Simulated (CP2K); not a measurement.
# CH5BO2 (SMILES CB(O)O): MNDO

What is the vertical electron affinity of CH5BO2 at MNDO? 

Program for the calculation: CP2K 2026.2.

3 further runs of the same task are left out: 1 that didn't finish, 2 set aside as unsound or not needed.

## 1. The structure to begin with

CH5BO2 has 9 atoms, charge 0, and is taken as a singlet. SMILES: `CB(O)O`. The shape is that of a GFN2-xTB optimisation. This is one conformer, not always the lowest.

Bond lengths: C1–B2 1.589 Å, B2–O3 1.357 Å, B2–O4 1.357 Å, C1–H5 1.086 Å, C1–H6 1.087 Å, C1–H7 1.085 Å, O3–H8 0.958 Å, O4–H9 0.958 Å. Some angles: C1–B2–O3 118.5°, C1–B2–O4 118.5°, O3–B2–O4 123.0°, B2–C1–H5 111.3°, B2–C1–H6 110.3°, B2–C1–H7 111.5°, B2–O3–H8 117.3°, B2–O4–H9 117.3°, H5–C1–H6 107.0°, H5–C1–H7 108.7°.

## 2. Energy and gradient at MNDO

Contents of qs.inp:

```
&GLOBAL
  PROJECT_NAME qs
  RUN_TYPE ENERGY_FORCE
  PRINT_LEVEL MEDIUM
&END GLOBAL
&FORCE_EVAL
  METHOD QUICKSTEP
  &DFT
    CHARGE 0
    MULTIPLICITY 1
    &QS
      METHOD MNDO
      EPS_DEFAULT 1.0E-10
      &SE
        &COULOMB
          CUTOFF [angstrom] 50
          RC_RANGE [angstrom] 0
        &END COULOMB
        &EXCHANGE
          CUTOFF [angstrom] 50
          RC_RANGE [angstrom] 0
        &END EXCHANGE
      &END SE
    &END QS
    &POISSON
      PERIODIC NONE
      POISSON_SOLVER ANALYTIC
    &END POISSON
    &SCF
      SCF_GUESS ATOMIC
      EPS_SCF 1.0E-06
      MAX_SCF 40
      &OT ON
        MINIMIZER CG
        PRECONDITIONER FULL_SINGLE_INVERSE
      &END OT
      &OUTER_SCF
        EPS_SCF 1.0E-06
        MAX_SCF 10
      &END OUTER_SCF
    &END SCF
    &PRINT
      &MOMENTS
        PERIODIC F
        REFERENCE COM
        MAX_MOMENT 1
      &END MOMENTS
      &MO_CUBES
        NLUMO 5
        NHOMO -1
        WRITE_CUBE F
      &END MO_CUBES
      &HIRSHFELD OFF
      &END HIRSHFELD
    &END PRINT
  &END DFT
  &SUBSYS
    &CELL
      ABC [angstrom] 19.5 18.6 20
      PERIODIC NONE
    &END CELL
    &COORD
      C     10.460585     9.666655     8.886910
      B      9.668705     8.964175    10.071980
      O      8.470145     8.389745     9.799800
      O     10.219995     8.969865    11.311670
      H     10.437635     9.063465     7.984620
      H     10.003465    10.621935     8.641850
      H     11.495105     9.853395     9.154740
      H      8.004895     7.978065    10.529060
      H      9.724285     8.549805    12.015380
    &END COORD
  &END SUBSYS
  &PRINT
    &FORCES ON
    &END FORCES
  &END PRINT
&END FORCE_EVAL
```

Started as:

```
$ OMP_NUM_THREADS=1 cp2k.psmp qs.inp > qs.out
```

Standard output:

```text
CP2K| version string:                                       CP2K version 2026.2
[...]
 GLOBAL| Method name                                                        CP2K
[...]
 GLOBAL| Run type                                                   ENERGY_FORCE
[...]
                             - Atoms:                                          9
[...]
                             - Spherical basis functions:                     21
[...]
 Number of electrons:                                                         24
[...]
     1 OT CG       0.80E-01    0.0     0.41479740       -28.6514101195 -2.87E+01
[...]
     6 OT CG       0.27E+00    0.0     0.00000060       -33.7061413383 -6.56E-11
  *** SCF run converged in     6 steps ***
  Core-core repulsion energy [eV]:                           1513.63744586088842
  Core Hamiltonian energy [eV]:                             -1480.22897184091903
  Two-electron integral energy [eV]:                        -1901.19844859902787
  Electronic energy [eV]:                                   -2430.82819614043319
  Total energy [eV]:                                         -917.19075027954455
  Atomic reference energy [eV]:                               909.84217452528878
  Heat of formation [kcal/mol]:                              -169.46219610380581
[...]
 SE_DIPOLE| Moment [Debye]          1.10775128       0.91447358      -1.60411247
 SE_DIPOLE| Derivative [a.u.]       0.00000000       0.00000000       0.00000000
 *** WARNING in qs_scf_post_se.F:140 :: Printing of MO cube files not ***
 *** implemented for Semi-Empirical method.                           ***
 ENERGY| Total FORCE_EVAL ( QS ) energy [hartree]            -33.706141338303254
 FORCES| Atomic forces [hartree/bohr]
 FORCES|   Atom     x               y               z               |f|
 FORCES|      1 -1.05407116E-02 -8.33380307E-03  1.47435922E-02   1.99482427E-02
 FORCES|      2  1.26311528E-02  1.12386389E-02 -1.89421453E-02   2.53901141E-02
 FORCES|      3 -1.67369442E-02 -1.17709373E-02  1.38272960E-02   2.46956348E-02
 FORCES|      4 -7.67957876E-03 -8.72688844E-03  2.18288316E-02   2.47312030E-02
 FORCES|      5  4.34883440E-04 -1.25057704E-02 -1.45103232E-02   1.91607123E-02
 FORCES|      6 -9.37218791E-03  1.67810548E-02 -1.80061324E-03   1.93050231E-02
 FORCES|      7  1.83364641E-02  2.29141353E-03  4.18019312E-03   1.89459891E-02
 FORCES|      8  3.38408036E-03  4.54319633E-03 -1.24222448E-02   1.36530143E-02
 FORCES|      9  9.54284176E-03  6.48309562E-03 -6.90458639E-03   1.34450612E-02
 FORCES| Sum     5.55111512E-16 -6.66133815E-16  1.66533454E-16
 FORCES| Total atomic force                                       8.82958913E-16
[...]
```

Wall time 0.58 s (1 thread of Arm Neoverse V2, shared host).

## 3. The doublet anion

Contents of qs.inp:

```
&FORCE_EVAL
    METHOD QUICKSTEP
    &DFT
        CHARGE -1
        MULTIPLICITY 2
        UKS T
        &QS
            METHOD MNDO
            EPS_DEFAULT 1.0E-10
            &SE
                &COULOMB
                    CUTOFF [angstrom] 50
                    RC_RANGE [angstrom] 0
                &END COULOMB
                &EXCHANGE
                    CUTOFF [angstrom] 50
                    RC_RANGE [angstrom] 0
                &END EXCHANGE
            &END SE
        &END QS
        &POISSON
            PERIODIC NONE
            POISSON_SOLVER ANALYTIC
        &END POISSON
        &SCF
            SCF_GUESS ATOMIC
            EPS_SCF 1.0E-06
            MAX_SCF 30
            &OT ON
                MINIMIZER CG
                PRECONDITIONER FULL_SINGLE_INVERSE
            &END OT
            &OUTER_SCF
                EPS_SCF 1.0E-06
                MAX_SCF 5
            &END OUTER_SCF
        &END SCF
        &PRINT
            &MOMENTS
                PERIODIC F
                REFERENCE COM
                MAX_MOMENT 1
            &END MOMENTS
            &MO_CUBES
                NLUMO 5
                NHOMO -1
                WRITE_CUBE F
            &END MO_CUBES
            &HIRSHFELD OFF
            &END HIRSHFELD
        &END PRINT
    &END DFT
    &SUBSYS
        &CELL
            ABC [angstrom] 19.5 18.6 20
            PERIODIC NONE
        &END CELL
        &COORD
            C     10.460585     9.666655     8.886910
            B      9.668705     8.964175    10.071980
            O      8.470145     8.389745     9.799800
            O     10.219995     8.969865    11.311670
            H     10.437635     9.063465     7.984620
            H     10.003465    10.621935     8.641850
            H     11.495105     9.853395     9.154740
            H      8.004895     7.978065    10.529060
            H      9.724285     8.549805    12.015380
        &END COORD
    &END SUBSYS
    &PRINT
        &FORCES ON
        &END FORCES
    &END PRINT
&END FORCE_EVAL

&GLOBAL
    PROJECT_NAME qs
    RUN_TYPE ENERGY_FORCE
    PRINT_LEVEL MEDIUM
&END GLOBAL
```

Started as:

```
$ OMP_NUM_THREADS=1 cp2k.psmp qs.inp > qs.out
```

Standard output:

```text
CP2K| version string:                                       CP2K version 2026.2
[...]
 GLOBAL| Method name                                                        CP2K
[...]
 GLOBAL| Run type                                                   ENERGY_FORCE
[...]
                             - Atoms:                                          9
[...]
                             - Spherical basis functions:                     21
[...]
 Number of electrons:                                                         13
[...]
     1 OT CG       0.80E-01    0.0     0.19256732       -28.6922124266 -2.87E+01
[...]
     2 OT CG       0.19E+00    0.0     0.00000094       -33.6296267469 -3.79E-10
  *** SCF run converged in     2 steps ***
  Core-core repulsion energy [eV]:                           1513.63744586088842
  Core Hamiltonian energy [eV]:                             -1492.58302484623141
  Two-electron integral energy [eV]:                        -1872.32620675304634
  Electronic energy [eV]:                                   -2428.74612822275458
  Total energy [eV]:                                         -915.10868236186604
  Atomic reference energy [eV]:                               909.84217452528878
  Heat of formation [kcal/mol]:                              -121.44856549480720
[...]
 SE_DIPOLE| Moment [Debye]          1.00300234       1.03766778      -1.71944457
 SE_DIPOLE| Derivative [a.u.]       0.00000000       0.00000000       0.00000000
 *** WARNING in qs_scf_post_se.F:140 :: Printing of MO cube files not ***
 *** implemented for Semi-Empirical method.                           ***
 ENERGY| Total FORCE_EVAL ( QS ) energy [hartree]            -33.629626746943458
 FORCES| Atomic forces [hartree/bohr]
 FORCES|   Atom     x               y               z               |f|
 FORCES|      1 -2.58745091E-02 -2.71385818E-02  4.46391760E-02   5.82979320E-02
 FORCES|      2  4.00696644E-02  3.19381248E-02 -5.66053534E-02   7.63530475E-02
 FORCES|      3 -7.42372555E-02 -3.62741585E-02 -1.30156157E-02   8.36444316E-02
 FORCES|      4  3.06569146E-02 -1.66043817E-03  7.82013603E-02   8.40122385E-02
 FORCES|      5  1.40234278E-03 -1.12534412E-02 -2.31202118E-02   2.57517125E-02
 FORCES|      6 -8.29135983E-03  2.64062070E-02 -1.10288209E-02   2.97937797E-02
 FORCES|      7  2.17737997E-02  5.12081300E-03  2.70627451E-03   2.25309787E-02
 FORCES|      8  1.25327125E-02  8.20073300E-03 -6.43447499E-03   1.63010237E-02
 FORCES|      9  1.96769041E-03  4.66074183E-03 -1.53423341E-02   1.61549229E-02
 FORCES| Sum     1.87350135E-16 -4.16333634E-16 -1.11022302E-16
 FORCES| Total atomic force                                       4.69850742E-16
[...]
```

Run time: 1.1 s. Hardware: 1 thread of Arm Neoverse V2, shared host.

## 4. Summary of results

At MNDO:

```
                                                 quantity            value
                             singlet CH5BO2: total energy     -33.70614 Eh
                            singlet CH5BO2: dipole moment           2.15 D
singlet CH5BO2: heat of formation at this unrelaxed shape  -169.5 kcal/mol
                 singlet CH5BO2: largest force on an atom       1.306 eV/Å
                              doublet anion: total energy     -33.62963 Eh
 doublet anion: heat of formation at this unrelaxed shape  -121.4 kcal/mol
                  doublet anion: largest force on an atom       4.320 eV/Å
        vertical electron affinity (to the doublet anion)        -2.082 eV
```

In words: The anion lies 2.08 eV (48 kcal/mol) above the neutral: the electron isn't bound at this level. The largest force (singlet CH5BO2) is 1.31 eV/Å: the shape isn't a stationary point for this species at this level.
